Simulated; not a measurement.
# Y3GaC: a trial structure relaxed, part 2 of 3

Where does Y3GaC go from the start given, rhombohedral perovskite type (R-3c, No. 167)?

DFT PBEsol, scalar-relativistic, plane waves, PAW. The steps go on from the part before.

### Step 3. Coarse relaxation

input.yaml

```yaml
crystal:
  lattice:
    - [3.3096476227, 1.9108259458, 5.3925850569]
    - [-3.3096476227, 1.9108259458, 5.3925850569]
    - [0.0, -3.8216518918, 5.3925850569]
  atoms:
    - { symbol: "Y", position: [0.225, 0.275, 0.75] }
    - { symbol: "Y", position: [0.275, 0.75, 0.225] }
    - { symbol: "Y", position: [0.775, 0.725, 0.25] }
    - { symbol: "Y", position: [0.25, 0.775, 0.725] }
    - { symbol: "Y", position: [0.725, 0.25, 0.775] }
    - { symbol: "Y", position: [0.75, 0.225, 0.275] }
    - { symbol: Ga, position: [0.75, 0.75, 0.75] }
    - { symbol: Ga, position: [0.25, 0.25, 0.25] }
    - { symbol: C, position: [0.5, 0.5, 0.5] }
    - { symbol: C, position: [0.0, 0.0, 0.0] }
basis:
  ecutwfc: 420
kpoints:
  mp_grid: { grid: [3, 3, 3] }
hamiltonian:
  xc: pbesol
scf:
  occupations: { method: gaussian, width: 0.1 }
  lower_state_search: "off"
output:
  forces: true
  stress: true
  eigenvalues: true
relax:
  adjacent_minimum: "off"
  f_tol: 0.04
  max_steps: 70
  cell: { stress_tol: 0.4 }
```

The run is started by

```
$ dft run input.yaml --threads 1 --pin off --max-ram 2560MiB --backend cpu --events-out ev --progress --plain --runs-dir out
```

Output:

```text
Warning: RAYON_NUM_THREADS=1 ignored (pool sized by the plan → 1); use --threads N
Engine: dft, aarch64-unknown-linux-gnu
Pseudopotentials: kind: paw
Pseudopotential: Y, paw, valence charge 11, recommended cutoff 420 eV (normal), Y.paw
Pseudopotential: Ga, paw, valence charge 13, recommended cutoff 420 eV (normal), Ga.paw
Pseudopotential: C, paw, valence charge 4, recommended cutoff 420 eV (normal), C.paw
Functional definition: PBEsol
  exchange = pbesol_x
  correlation = pbesol_c
Crystal: 10 atoms, lattice volume = 204.621 Å³
Basis set: ecut = 420 eV, 3991 PW (Γ), exchange–correlation on 90×90×90 points (8 copies of the dense FFT grid, shifted against one another)
Bands: 60, of which v1, the nominal top of the filled ones, is band 50 counted from 1 (49 counted from 0)
Symmetry: 12 space group operations
Space group: R-3c (ITA 167), of the structure as read, at distance tolerance 5.9e-5 Å
k-points: 6 of 27
Non-local potential: Y, projectors of the file, l = 0: 3, l = 1: 2, l = 2: 2, l = 3: 1
Non-local potential: Ga, projectors of the file, l = 0: 2, l = 1: 2, l = 2: 3, l = 3: 1
Non-local potential: C, projectors of the file, l = 0: 2, l = 1: 2, l = 2: 1
PAW form: soft (Blöchl's): semilocal exchange-correlation on the pseudo side does not see the compensation charge
PAW frozen core: Y, regenerated for the run's functional, and the local potential with it (the file was generated under x = pbe(κ = 0.804, μ = 0.2195149727645171), c = pbe(β = 0.06672455060314922))
PAW frozen core: Ga, regenerated for the run's functional, and the local potential with it (the file was generated under x = pbe(κ = 0.804, μ = 0.2195149727645171), c = pbe(β = 0.06672455060314922))
PAW frozen core: C, regenerated for the run's functional, and the local potential with it (the file was generated under x = pbe(κ = 0.804, μ = 0.2195149727645171), c = pbe(β = 0.06672455060314922))
PAW one-centre angular grid: Y, 590 points (default); XC on 64 Gauss nodes
PAW one-centre angular grid: Ga, 590 points (default); XC on 64 Gauss nodes
PAW one-centre angular grid: C, 110 points (default); XC on 64 Gauss nodes
Initial density: superposition of atomic densities (neutral atoms: chi_scale 0, normalization atom), corrected by the library's trained network
Initial wavefunctions: pseudopotential atomic-orbital guess
Functional: x = pbesol(κ = 0.804, μ = 0.12345679012345678), c = pbesol(β = 0.046)
SCF iter   1: F=—  HF=-30755.118724 eV  |F-HF|=—  |Δ(HF+E_count)|=         —  Δρ=7.95e-3  dr2=2.79e-1  ethr=1.77e-3  ⟨swp⟩=5.8  Hψ=1391  notcnv=0
preconditioner: auto → Kerker (q_TF=auto, 2.421 Å⁻¹)  [metal: Δε(μ)=0.014 eV  Ē_g=14.918 eV  σ=0.100 eV  W_gap=0.08  n_scr=58 (ndim 8)  ℏωp=24.4 eV  f_vac=0.000  D(μ)=2.26/eV (n_scr^D=14)]
SCF iter   2: F=—  HF=-30755.070292 eV  |F-HF|=—  |Δ(HF+E_count)|=   4.84e-2  Δρ=2.39e-3  dr2=3.03e-2  ethr=2.79e-4  ⟨swp⟩=2.0  Hψ=502  notcnv=0
SCF iter   3: F=—  HF=-30755.064765 eV  |F-HF|=—  |Δ(HF+E_count)|=   5.53e-3  Δρ=1.25e-3  dr2=9.19e-3  ethr=3.03e-5  ⟨swp⟩=2.0  Hψ=411  notcnv=0
SCF iter   4: F=—  HF=-30755.062139 eV  |F-HF|=—  |Δ(HF+E_count)|=   2.63e-3  Δρ=2.57e-4  dr2=1.93e-4  ethr=9.19e-6  ⟨swp⟩=2.0  Hψ=424  notcnv=0
SCF iter   5: F=—  HF=-30755.062124 eV  |F-HF|=—  |Δ(HF+E_count)|=   1.50e-5  Δρ=1.34e-4  dr2=2.90e-5  ethr=1.93e-7  ⟨swp⟩=2.0  Hψ=494  notcnv=0
SCF iter   6: F=—  HF=-30755.061898 eV  |F-HF|=—  |Δ(HF+E_count)|=   2.26e-4  Δρ=3.86e-5  dr2=3.49e-6  ethr=2.90e-8  ⟨swp⟩=2.0  Hψ=506  notcnv=0  defer=3
SCF iter   7: F=—  HF=-30755.061896 eV  |F-HF|=—  |Δ(HF+E_count)|=   1.43e-6  Δρ=9.15e-6  dr2=2.22e-7  ethr=3.49e-9  ⟨swp⟩=2.0  Hψ=479  notcnv=0  defer=3
SCF iter   8: F=-30755.061896 eV  HF=-30755.061896 eV  |F-HF|=3.33e-9  |Δ(HF+E_count)|=   4.65e-9  Δρ=2.83e-6  dr2=1.66e-8  ethr=1.00e-10  ⟨swp⟩=9.7  Hψ=1281  notcnv=0
SCF 1 converged in 8 iterations: F = -30755.061896 eV  dr2 = 1.66e-8
relax step   1: F+E_penalty+E_count = -30755.06189639 eV  Δ(F+E_penalty+E_count) = +0.000e0 eV  max|allowed force component| = 1.232e-1 eV/Å  Δτ_max = 0.0000 Å  P = +7.864 GPa  Ω = 204.621 Å³  (8 SCF iters, dr2 threshold 1.00e-7 eV, accepted)
Crystal: 10 atoms, lattice volume = 233.317 Å³
Basis set: ecut = 420 eV, 4585 PW (Γ), exchange–correlation on 90×90×90 points (8 copies of the dense FFT grid, shifted against one another)
Initial density: handed on by an earlier stage of this run
Initial wavefunctions: those handed on with the density
iter 1 solved again at ethr=1.85e-3 eV; its pass at ethr=3.10e-3 eV (dr2=1.85e0 eV) is discarded
SCF iter   1: F=—  HF=-30755.666022 eV  |F-HF|=—  |Δ(HF+E_count)|=         —  Δρ=1.85e-2  dr2=1.85e0  ethr=1.85e-3  ⟨swp⟩=1.0  Hψ=1993  notcnv=0
preconditioner: auto → Kerker (q_TF=auto, 2.369 Å⁻¹)  [metal: Δε(μ)=0.055 eV  Ē_g=14.975 eV  σ=0.100 eV  W_gap=0.29  n_scr=58 (ndim 8)  ℏωp=22.8 eV  f_vac=0.000  D(μ)=1.09/eV (n_scr^D=0)]
SCF iter   2: F=—  HF=-30755.346628 eV  |F-HF|=—  |Δ(HF+E_count)|=   3.19e-1  Δρ=3.91e-3  dr2=1.43e-1  ethr=1.85e-3  ⟨swp⟩=2.2  Hψ=514  notcnv=0
SCF iter   3: F=—  HF=-30755.318611 eV  |F-HF|=—  |Δ(HF+E_count)|=   2.80e-2  Δρ=2.65e-3  dr2=5.18e-2  ethr=1.43e-4  ⟨swp⟩=2.0  Hψ=485  notcnv=0
SCF iter   4: F=—  HF=-30755.309504 eV  |F-HF|=—  |Δ(HF+E_count)|=   9.11e-3  Δρ=1.54e-3  dr2=6.83e-3  ethr=5.18e-5  ⟨swp⟩=2.0  Hψ=499  notcnv=0
SCF iter   5: F=—  HF=-30755.304420 eV  |F-HF|=—  |Δ(HF+E_count)|=   5.08e-3  Δρ=5.11e-4  dr2=1.12e-3  ethr=6.83e-6  ⟨swp⟩=2.0  Hψ=496  notcnv=0
SCF iter   6: F=—  HF=-30755.304216 eV  |F-HF|=—  |Δ(HF+E_count)|=   2.04e-4  Δρ=1.55e-4  dr2=6.45e-5  ethr=1.12e-6  ⟨swp⟩=2.0  Hψ=497  notcnv=0
SCF iter   7: F=—  HF=-30755.303952 eV  |F-HF|=—  |Δ(HF+E_count)|=   2.64e-4  Δρ=3.02e-5  dr2=2.68e-6  ethr=6.45e-8  ⟨swp⟩=2.8  Hψ=672  notcnv=0  defer=1
SCF iter   8: F=-30755.303952 eV  HF=-30755.303952 eV  |F-HF|=3.36e-7  |Δ(HF+E_count)|=   2.45e-7  Δρ=8.71e-6  dr2=1.59e-7  ethr=1.00e-9  ⟨swp⟩=11.2  Hψ=1795  notcnv=0
SCF 2 converged in 8 iterations: F = -30755.303952 eV  dr2 = 1.59e-7
relax step   2: F+E_penalty+E_count = -30755.30395208 eV  Δ(F+E_penalty+E_count) = -2.421e-1 eV  max|allowed force component| = 4.900e-2 eV/Å  Δτ_max = 0.0268 Å  P = -4.050 GPa  Ω = 233.317 Å³  energy of the carried Pulay correction = -9.281e-3 eV  (8 SCF iters, dr2 threshold 1.00e-6 eV, accepted)
Crystal: 10 atoms, lattice volume = 222.786 Å³
Basis set: ecut = 420 eV, 4285 PW (Γ), exchange–correlation on 90×90×90 points (8 copies of the dense FFT grid, shifted against one another)
iter 1 solved again at ethr=1.66e-4 eV; its pass at ethr=3.10e-3 eV (dr2=1.66e-1 eV) is discarded
SCF iter   1: F=—  HF=-30755.499354 eV  |F-HF|=—  |Δ(HF+E_count)|=         —  Δρ=5.78e-3  dr2=1.66e-1  ethr=1.66e-4  ⟨swp⟩=1.0  Hψ=1830  notcnv=0
preconditioner: auto → Resta (q_TF=auto, 2.387 Å⁻¹)  ε∞=3.5  [insulator: Δε(μ)=0.137 eV  Ē_g=14.853 eV  σ=0.100 eV  W_gap=0.65  n_scr=58 (ndim 8)  ℏωp=23.3 eV  f_vac=0.000  D(μ)=0.75/eV (n_scr^D=0)  ε∞_Penn≈3.5]
SCF iter   2: F=—  HF=-30755.467788 eV  |F-HF|=—  |Δ(HF+E_count)|=   3.16e-2  Δρ=2.02e-3  dr2=1.07e-2  ethr=1.66e-4  ⟨swp⟩=2.0  Hψ=479  notcnv=0
SCF iter   3: F=—  HF=-30755.465469 eV  |F-HF|=—  |Δ(HF+E_count)|=   2.32e-3  Δρ=5.91e-4  dr2=1.14e-3  ethr=1.07e-5  ⟨swp⟩=2.0  Hψ=537  notcnv=0
SCF iter   4: F=—  HF=-30755.465246 eV  |F-HF|=—  |Δ(HF+E_count)|=   2.23e-4  Δρ=2.07e-4  dr2=9.28e-5  ethr=1.14e-6  ⟨swp⟩=2.0  Hψ=520  notcnv=0
SCF iter   5: F=—  HF=-30755.465024 eV  |F-HF|=—  |Δ(HF+E_count)|=   2.22e-4  Δρ=9.06e-5  dr2=1.69e-5  ethr=9.28e-8  ⟨swp⟩=2.3  Hψ=565  notcnv=0
SCF iter   6: F=-30755.465023 eV  HF=-30755.465023 eV  |F-HF|=4.75e-7  |Δ(HF+E_count)|=   8.07e-7  Δρ=1.88e-5  dr2=7.31e-7  ethr=1.00e-9  ⟨swp⟩=7.0  Hψ=1829  notcnv=0
SCF 3 converged in 6 iterations: F = -30755.465023 eV  dr2 = 7.31e-7
relax step   3: F+E_penalty+E_count = -30755.46502285 eV  Δ(F+E_penalty+E_count) = -1.611e-1 eV  max|allowed force component| = 7.416e-2 eV/Å  Δτ_max = 0.0071 Å  P = -0.528 GPa  Ω = 222.786 Å³  energy of the carried Pulay correction = -6.019e-3 eV  (6 SCF iters, dr2 threshold 1.00e-6 eV, accepted)
[... 10 lines left out ...]
relax step   4: F+E_penalty+E_count = -30755.47843364 eV  Δ(F+E_penalty+E_count) = -1.341e-2 eV  max|allowed force component| = 7.152e-2 eV/Å  Δτ_max = 0.0230 Å  P = +0.086 GPa  Ω = 221.010 Å³  energy of the carried Pulay correction = -5.453e-3 eV  (6 SCF iters, dr2 threshold 8.02e-7 eV, accepted)
[... 11 lines left out ...]
relax step   5: F+E_penalty+E_count = -30755.49882558 eV  Δ(F+E_penalty+E_count) = -2.039e-2 eV  max|allowed force component| = 4.605e-3 eV/Å  Δτ_max = 0.0955 Å  P = +0.553 GPa  Ω = 219.061 Å³  energy of the carried Pulay correction = -4.827e-3 eV  (6 SCF iters, dr2 threshold 3.20e-7 eV, accepted)
[... 9 lines left out ...]
relax step   6: F+E_penalty+E_count = -30755.50102770 eV  Δ(F+E_penalty+E_count) = -2.202e-3 eV  max|allowed force component| = 7.326e-4 eV/Å  Δτ_max = 0.0071 Å  P = +0.026 GPa  Ω = 220.455 Å³  energy of the carried Pulay correction = -5.275e-3 eV  (5 SCF iters, dr2 threshold 1.00e-6 eV, accepted)
Basis set: ecut = 420 eV, 4285 PW (Γ), exchange–correlation on 96×96×96 points (8 copies of the dense FFT grid, shifted against one another)
Initial wavefunctions: pseudopotential atomic-orbital guess (no wavefunctions were taken with the density)
iter 1 solved again at ethr=3.15e-8 eV; its pass at ethr=3.10e-3 eV (dr2=3.15e-5 eV) is discarded
SCF iter   1: F=—  HF=-30755.507758 eV  |F-HF|=—  |Δ(HF+E_count)|=         —  Δρ=4.70e-4  dr2=2.08e-5  ethr=3.15e-8  ⟨swp⟩=3.3  Hψ=2493  notcnv=0
preconditioner: auto → Resta (q_TF=auto, 2.392 Å⁻¹)  ε∞=3.5  [insulator: Δε(μ)=0.164 eV  Ē_g=14.870 eV  σ=0.100 eV  W_gap=0.73  n_scr=58 (ndim 8)  ℏωp=23.5 eV  f_vac=0.000  D(μ)=0.78/eV (n_scr^D=0)  ε∞_Penn≈3.5]
SCF iter   2: F=—  HF=-30755.507867 eV  |F-HF|=—  |Δ(HF+E_count)|=   1.09e-4  Δρ=2.38e-4  dr2=5.45e-6  ethr=2.08e-8  ⟨swp⟩=2.0  Hψ=511  notcnv=0
SCF iter   3: F=—  HF=-30755.507695 eV  |F-HF|=—  |Δ(HF+E_count)|=   1.72e-4  Δρ=9.59e-5  dr2=8.60e-7  ethr=5.45e-9  ⟨swp⟩=2.0  Hψ=477  notcnv=0
SCF iter   4: F=-30755.507701 eV  HF=-30755.507701 eV  |F-HF|=3.10e-9  |Δ(HF+E_count)|=   5.36e-6  Δρ=2.23e-6  dr2=3.49e-9  ethr=6.40e-12  ⟨swp⟩=4.5  Hψ=1493  notcnv=0
SCF 7 converged in 4 iterations: F = -30755.507701 eV  dr2 = 3.49e-9
relax step   7: F+E_penalty+E_count = -30755.50770057 eV  Δ(F+E_penalty+E_count) = -6.673e-3 eV  max|allowed force component| = 7.282e-4 eV/Å  Δτ_max = 0.0000 Å  P = +0.063 GPa  Ω = 220.455 Å³  stress off target by 9.43e-2 GPa  SCF on the basis re-selected at this cell (its energy is not comparable with the rows above)  (4 SCF iters)
basis re-selected at this cell: Δ(F+E_penalty+E_count) = -6.673e-3 eV, ΔP = +0.037 GPa vs the last step (what re-selecting the basis moved, of the pressure what is left beyond the Pulay correction that the steps carried, after the strain that the cell walked since its last selection, with what the two solves' SCF thresholds leave and, on support functions, any second-order correction that the steps lacked; it is no measure of the basis error at this ecutwfc). The dense FFT grid was sized anew with the basis: this SCF ran on 48×48×48 points, the steps before it on 45×45×45, so part of this shift can come from that change (see relax.cell in the input reference). This SCF's stress stands 9.43e-2 GPa from its target on what of the cell is left free (relax.cell.stress_tol is 4.00e-1 GPa) and its largest allowed force component is 7.28e-4 eV/Å (relax.f_tol is 4.00e-2 eV/Å): within both
SCF converged after 4 iterations
Free energy (F): -30755.507701 eV
Harris-Foulkes:  -30755.507701 eV  (|F-HF|=3.10e-9)
Internal energy: -30755.503797 eV  (E = F + TS)
E sigma→0 (E₀):  -30755.505749 eV
Entropy (-TS):   -0.003903 eV (-0.390 meV/atom)
Fermi energy:    10.459473 eV
--- Per-component energies (eV) ---
  E_band       = -637.350885
  E_kinetic    = 2244.677139
  E_local      = -7402.622395  (includes V_loc(G=0)·N_el)
  E_nonlocal   = 1208.742589
  E_hartree    = 2949.289486
  E_xc         = -1268.219543
  E_vxc        = -1431.048119  (∫ρ·V_xc dr)
  E_paw        = -20725.208583  (= ΣΔE_a)
  E_vpaw       = -1155.680202  (= ΣTr[D̂ρ^β])
  E_aug_tail   = -0.000228  (compensation charges beyond the density's cutoff)
  E_ewald      = -7764.823056
  E_core_change = 2.660793  (= ΣΔE_core)
  E_smearing   = -0.003903  (= −TS)
  E_closure    = -0.000000  (closes the sum)
  Σ components = -30755.507701   (vs F -30755.507701, Δ=0.00e0)
--- Forces (eV/Å), atoms counted from 1 ---
  atom   1  Y      0.00072822     0.00000000    -0.00000000
  atom   2  Y     -0.00036411    -0.00063066    -0.00000000
  atom   3  Y     -0.00072822     0.00000000    -0.00000000
  atom   4  Y      0.00036411    -0.00063066    -0.00000000
  atom   5  Y      0.00036411     0.00063066     0.00000000
  atom   6  Y     -0.00036411     0.00063066     0.00000000
  atom   7  Ga     0.00000000     0.00000000     0.00000000
  atom   8  Ga    -0.00000000     0.00000000     0.00000000
  atom   9  C      0.00000000    -0.00000000    -0.00000000
  atom  10  C      0.00000000     0.00000000     0.00000000
  max |Σ_I F_I| component: 5.78e-19 eV/Å
--- Stress (GPa, compression-positive) ---
        0.094310       0.000000       0.000000
        0.000000       0.094310       0.000000
        0.000000       0.000000      -0.000368
  P = ⅓ Tr σ = 0.0628 GPa (0.628 kbar)
--- Band table (eV; the first three rows and the last of 6) ---
  k-point 0: bands = ["-31.7052", "-31.6214", "-31.6214", "-31.6157", "-31.5794", "-31.5794", "-12.3478", "-12.0610", "-12.0610", "-12.0338", "-12.0338", "-12.0260", "-12.0243", "-11.7333", "-11.6934", "-11.6934", "-11.5419", "-11.5126", "-11.5126", "-11.4204", "-11.4204", "-11.3958", "-11.3424", "-11.3424", "-3.5435", "-3.5435", "-3.5434", "-3.5434", "-3.5248", "-3.5244", "-3.5244", "-3.5228", "-3.5181", "-3.5181", "0.4847", "2.7326", "3.9589", "4.8480", "6.8575", "6.8575", "6.8922", "9.6399", "9.6399", "9.7518", "9.8010", "9.8010", "9.8297", "9.8801", "9.8801", "10.4012", "10.5649", "10.5649", "11.0680", "11.3981", "11.3981", "11.7794", "11.7952", "11.7952", "12.7965", "12.7965"]
  k-point 1: bands = ["-31.6843", "-31.6421", "-31.6110", "-31.6071", "-31.5900", "-31.5887", "-12.2216", "-12.0947", "-11.9953", "-11.9842", "-11.9606", "-11.9153", "-11.8978", "-11.7728", "-11.7458", "-11.6666", "-11.6528", "-11.5965", "-11.5799", "-11.5605", "-11.4253", "-11.4055", "-11.3992", "-11.3857", "-3.5419", "-3.5418", "-3.5404", "-3.5403", "-3.5228", "-3.5225", "-3.5222", "-3.5203", "-3.5194", "-3.5179", "0.9727", "2.0593", "4.3628", "4.8961", "7.4279", "7.4338", "7.4446", "8.6356", "8.6754", "8.8232", "9.1120", "9.4334", "9.5385", "9.6347", "9.7995", "9.8892", "10.6740", "10.6746", "11.3478", "11.4869", "11.8110", "12.2984", "12.5260", "12.6029", "12.6148", "12.8699"]
  k-point 2: bands = ["-31.6783", "-31.6221", "-31.6207", "-31.6175", "-31.6059", "-31.5788", "-12.1620", "-12.0379", "-11.9839", "-11.9708", "-11.9602", "-11.8879", "-11.8692", "-11.7573", "-11.7370", "-11.7217", "-11.6738", "-11.6297", "-11.5750", "-11.5420", "-11.5065", "-11.4721", "-11.4541", "-11.3427", "-3.5423", "-3.5417", "-3.5401", "-3.5394", "-3.5217", "-3.5215", "-3.5214", "-3.5204", "-3.5193", "-3.5168", "1.0200", "2.1277", "4.4461", "5.0191", "6.9840", "7.0116", "7.9427", "8.3134", "8.5341", "9.0952", "9.1679", "9.3404", "9.5131", "9.7345", "9.7757", "9.9686", "10.6284", "10.6877", "11.4092", "11.7506", "11.8866", "12.1035", "12.3392", "12.4165", "12.8471", "13.1602"]
  k-point 5: bands = ["-31.6552", "-31.6516", "-31.6208", "-31.6117", "-31.5950", "-31.5894", "-12.0569", "-12.0446", "-11.9355", "-11.9277", "-11.8867", "-11.8562", "-11.8374", "-11.8341", "-11.7958", "-11.7267", "-11.7166", "-11.6549", "-11.6156", "-11.5808", "-11.5501", "-11.4698", "-11.4348", "-11.3836", "-3.5419", "-3.5412", "-3.5399", "-3.5393", "-3.5207", "-3.5206", "-3.5197", "-3.5197", "-3.5186", "-3.5179", "1.5454", "1.5509", "4.8047", "4.8075", "7.3280", "7.6289", "7.7721", "7.8968", "8.5697", "8.8634", "8.9789", "9.0644", "9.1879", "9.4379", "9.5967", "9.8226", "11.2259", "11.2285", "11.4614", "11.5060", "11.7654", "12.1809", "12.2868", "12.4835", "12.6103", "13.1251"]
--- Relaxed structure (6 steps of the walk, 6 accepted, 1 SCFs on fresh bases) ---
  F+E_penalty+E_count = -30755.50770057 eV   max|allowed force component| = 7.282e-4 eV/Å   (the final SCF, on the basis selected at the relaxed cell)
  cell:  # Å, volume = 220.4546 Å³
    - [3.3890587219345356, 1.956673965374104, 5.540772712063443]
    - [-3.3890587219345356, 1.956673965374104, 5.540772712063443]
    - [3.0370170870515686e-34, -3.9133479308509562, 5.540772712027159]
  atoms:
    - { symbol: Y, position: [0.20305452392058776, 0.29694547607941235, 0.75] }
    - { symbol: Y, position: [0.29694547607941235, 0.75, 0.20305452392058765] }
    - { symbol: Y, position: [0.7969454760794124, 0.7030545239205876, 0.25] }
    - { symbol: Y, position: [0.25000000000000017, 0.7969454760794124, 0.7030545239205876] }
    - { symbol: Y, position: [0.7030545239205876, 0.25, 0.7969454760794122] }
    - { symbol: Y, position: [0.75, 0.2030545239205877, 0.29694547607941224] }
    - { symbol: Ga, position: [0.7500000000000001, 0.7500000000000001, 0.7499999999999999] }
    - { symbol: Ga, position: [0.25, 0.25, 0.24999999999999997] }
    - { symbol: C, position: [0.5, 0.5, 0.49999999999999994] }
    - { symbol: C, position: [-2.0676143146156668e-19, -1.4124375126773105e-19, 3.480051827283075e-19] }
```

Run time: 48 s. Hardware: 1 thread of Arm Neoverse V1, shared host; peak memory 0.5 GiB.

Relaxation path:

| step | energy from step 1 (eV/cell) | largest force component (eV/Å) | pressure (GPa) | volume (Å³) |
| --- | --- | --- | --- | --- |
| 1 | 0.0000 | 0.1232 | 7.86 | 204.62 |
| 2 | -0.2421 | 0.0490 | -4.05 | 233.32 |
| 3 | -0.4031 | 0.0742 | -0.53 | 222.79 |
| 4 | -0.4165 | 0.0715 | 0.09 | 221.01 |
| 5 | -0.4369 | 0.0046 | 0.55 | 219.06 |
| 6 | -0.4391 | 0.0007 | 0.03 | 220.45 |
| 7 | -0.4458 | 0.0007 | 0.06 | 220.45 |

Step 1 is the start. Step 7 repeats the geometry before it on a plane-wave basis chosen anew for that cell, so its energy need not be comparable with the rows above.

Lengths and angles in the start's conventional setting:

|  | before | after | change |
| --- | --- | --- | --- |
| a (Å) | 6.619 | 6.778 | +2.4 % |
| b (Å) | 6.619 | 6.778 | +2.4 % |
| c (Å) | 16.178 | 16.622 | +2.7 % |
| volume (Å³/atom) | 20.46 | 22.05 | +7.7 % |
| shortest distance (Å) | 2.344 | 2.418 | +3.2 % |
| space group (0.01 Å) | R-3c | R-3c | same |

Forces and stress were held to the start's 12 operations: a distortion of lower symmetry was not tested.

(Part 2 of 3 ends here.)
